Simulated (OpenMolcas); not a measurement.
# KOH (SMILES [OH][K]): a chain of runs

Aim: a single-point energy (HF/ANO-R1), then the energy (CASSCF(4,4)/ANO-R1), then a single-point energy (CASPT2(4,4)/ANO-R1) of KOH. 

The results are computed with OpenMolcas 26.06.

### Step 1. The structure to begin with

KOH: 3 atoms, total charge 0, spin state singlet. SMILES: `[OH][K]`. Geometry: relaxed at PBE0-D4/def2-TZVP.

Bond lengths: O1–K2 2.210 Å, O1–H3 0.955 Å. Angles: K2–O1–H3 180.0°.

### Step 2. The energy at HF/ANO-R1 (sfX2C) (run 1)

File geom.xyz:

```xyz
3

O     -0.368800     0.046800    -0.196900
K      1.559600    -0.315600     0.819400
H     -1.201800     0.204000    -0.635700
```

File step1.input:

```
&GATEWAY
  Coord
  geom.xyz
  Basis
  ANO-R1
  Group
  NoSym

&SEWARD

&SCF
  PrOrbitals
  0
```

Started as:

```
$ export MOLCAS_MEM=1860
$ pymolcas step1.input > step1.log
```

What it wrote:

```text
--- Start Module: gateway ---
[...]
--- Stop Module: gateway /rc=_RC_ALL_IS_WELL_ ---
--- Start Module: seward ---
[...]
      Basis functions           37
--- Stop Module: seward /rc=_RC_ALL_IS_WELL_ ---
[...]
--- Start Module: scf ---
[...]
       Convergence after  10 Iterations
[...]
::    Total SCF energy                               -676.9617131842
[...]
      Total spin, S                                     0.0000000000
[...]
      Total electronic charge=   28.000000
      Total            charge=   -0.000000
[...]
      Dipole Moment (debye):
      Origin of the operator (angstrom)=    0.9587   -0.2027    0.5027
                   X=  6.7573E+00               Y= -1.2690E+00               Z=  3.5615E+00           Total=  7.7431E+00
      Quadrupole Moment (debye*angstrom):
[...]
--- Stop Module: scf /rc=_RC_ALL_IS_WELL_ ---
[...]
```

Run time: 2.5 s. Hardware: 1 thread of Arm Neoverse V1, shared host; peak memory 0.38 GiB.

### Step 3. The energy at CASSCF(4,4)/ANO-R1 (sfX2C) (run 2)

geom.xyz is that of step 2.

File step2.inp:

```
&GATEWAY
 Coord=geom.xyz
 Basis=ANO-R1
 Group=NoSym

&SEWARD

&RASSCF
 FileOrb=$CurrDir/step1.ScfOrb
 Spin=1
 Nactel=4 0 0
 Inactive=12
 Ras2=4
 OrbListing=Nothing
 OrbAppear=Compact
```

Started as:

```
$ export MOLCAS_MEM=1860
$ pymolcas step2.inp > step2.log
```

What it wrote:

```text
--- Start Module: gateway ---
[...]
--- Stop Module: gateway /rc=_RC_ALL_IS_WELL_ ---
--- Start Module: seward ---
[...]
      Basis functions           37
--- Stop Module: seward /rc=_RC_ALL_IS_WELL_ ---
[...]
--- Start Module: rasscf ---
[...]
      Number of active orbitals                  4
[...]
      Spin quantum number                      0.0
[...]
      Active orbitals                            4
[...]
      Number of CSFs                            20
[...]
      Number of root(s) required                 1
[...]
 ###    WARNING: Large orbital rotation.                                     ###
 ###############################################################################
      Molecular orbital  16 of symmetry 1 MO space 2  weight is    0.273078
[...]
 ###    WARNING: Large orbital rotation.                                     ###
 ###############################################################################
      Molecular orbital  15 of symmetry 1 MO space 2  weight is    0.453374
[...]
      Convergence after 32 iterations
[...]
      printout of CI-coefficients larger than  0.05 for root  1
      energy=    -677.005845
      conf/sym  1111     Coeff  Weight
             1  2200  -0.99055 0.98119
             6  2020   0.07001 0.00490
            10  udud  -0.06169 0.00381
            14  0202   0.07001 0.00490
            15  uudd  -0.07023 0.00493
      Natural orbitals and occupation numbers for root  1
      sym 1:   1.981059   1.981059   0.018941   0.018941
      ************************************************************************************************************************
      *                                                    Final results                                                     *
[...]
::    RASSCF root number  1 Total energy:   -677.00584484
[...]
      Total electronic charge=   28.000000
      Total            charge=   -0.000000
[...]
      Dipole Moment (debye):
      Origin of the operator (angstrom)=    0.9587   -0.2027    0.5027
                   X=  6.5603E+00               Y= -1.2321E+00               Z=  3.4576E+00           Total=  7.5174E+00
      Quadrupole Moment (debye*angstrom):
[...]
--- Stop Module: rasscf /rc=_RC_ALL_IS_WELL_ ---
[...]
```

Wall time 3.6 s (1 thread of Arm Neoverse V1, shared host); peak memory 0.38 GiB.

### Step 4. The energy at CASPT2(4,4)/ANO-R1 (sfX2C, ipea shift 0.25 Eh, pt2 variant SS) (run 3)

geom.xyz is that of step 3.

File step3.input:

```
* HKO CASPT2
&GATEWAY
Coord=geom.xyz
Basis=ANO-R1
Group=NoSym
&SEWARD
&RASSCF
FileOrb=$CurrDir/step2.RasOrb
Spin=1
Nactel=4 0 0
Inactive=12
Ras2=4
OrbListing=Nothing
OrbAppear=Compact
&CASPT2
Imaginary=0.2
```

Started as:

```
$ export MOLCAS_MEM=1860
$ pymolcas step3.input > step3.log
```

What it wrote:

```text
--- Start Module: gateway ---
[...]
--- Stop Module: gateway /rc=_RC_ALL_IS_WELL_ ---
[...]
      Basis functions           37
[...]
--- Start Module: rasscf ---
[...]
      Number of active orbitals                  4
[...]
      Spin quantum number                      0.0
[...]
      Active orbitals                            4
[...]
      Number of CSFs                            20
[...]
      Number of root(s) required                 1
[...]
      Convergence after  4 iterations
[...]
      printout of CI-coefficients larger than  0.05 for root  1
      energy=    -677.005845
      conf/sym  1111     Coeff  Weight
             1  2200  -0.99055 0.98119
             6  2020   0.07001 0.00490
            10  udud  -0.06169 0.00381
            14  0202   0.07001 0.00490
            15  uudd  -0.07023 0.00493
      Natural orbitals and occupation numbers for root  1
      sym 1:   1.981060   1.981060   0.018940   0.018940
      ************************************************************************************************************************
      *                                                    Final results                                                     *
[...]
::    RASSCF root number  1 Total energy:   -677.00584484
[...]
      Total electronic charge=   28.000000
      Total            charge=   -0.000000
[...]
      Dipole Moment (debye):
      Origin of the operator (angstrom)=    0.9587   -0.2027    0.5027
                   X=  6.5604E+00               Y= -1.2321E+00               Z=  3.4576E+00           Total=  7.5174E+00
      Quadrupole Moment (debye*angstrom):
[...]
--- Stop Module: rasscf /rc=_RC_ALL_IS_WELL_ ---
--- Start Module: caspt2 ---
[...]
      E2 (Variational):          -0.2725267784
      Total energy:            -677.2783716137
[...]
      Reference weight:           0.92922
[...]
::    CASPT2 Root  1     Total energy:   -677.27837161
[...]
--- Stop Module: caspt2 /rc=_RC_ALL_IS_WELL_ ---
[...]
```

Wall time 2.8 s (1 thread of Arm Neoverse V1, shared host); peak memory 0.38 GiB.

### Step 5. Results

```
                                                 quantity          value
                           run 1, HF/ANO-R1: total energy  -676.96171 Eh
                          run 1, HF/ANO-R1: dipole moment         7.74 D
                            run 1, HF/ANO-R1: HOMO energy       -7.64 eV
                            run 1, HF/ANO-R1: LUMO energy        0.58 eV
                          run 1, HF/ANO-R1: HOMO–LUMO gap        8.23 eV
                  run 2, CASSCF(4,4)/ANO-R1: total energy  -677.00584 Eh
run 2, CASSCF(4,4)/ANO-R1: dipole moment (CASSCF density)         7.52 D
                  run 3, CASPT2(4,4)/ANO-R1: total energy  -677.27837 Eh
run 3, CASPT2(4,4)/ANO-R1: dipole moment (CASSCF density)         7.52 D
```

**Reading.** Mulliken charges (run 3, CASPT2(4,4)/ANO-R1) of the CASSCF density run from -0.98 on O1 to +0.84 on K2; they depend strongly on the basis.
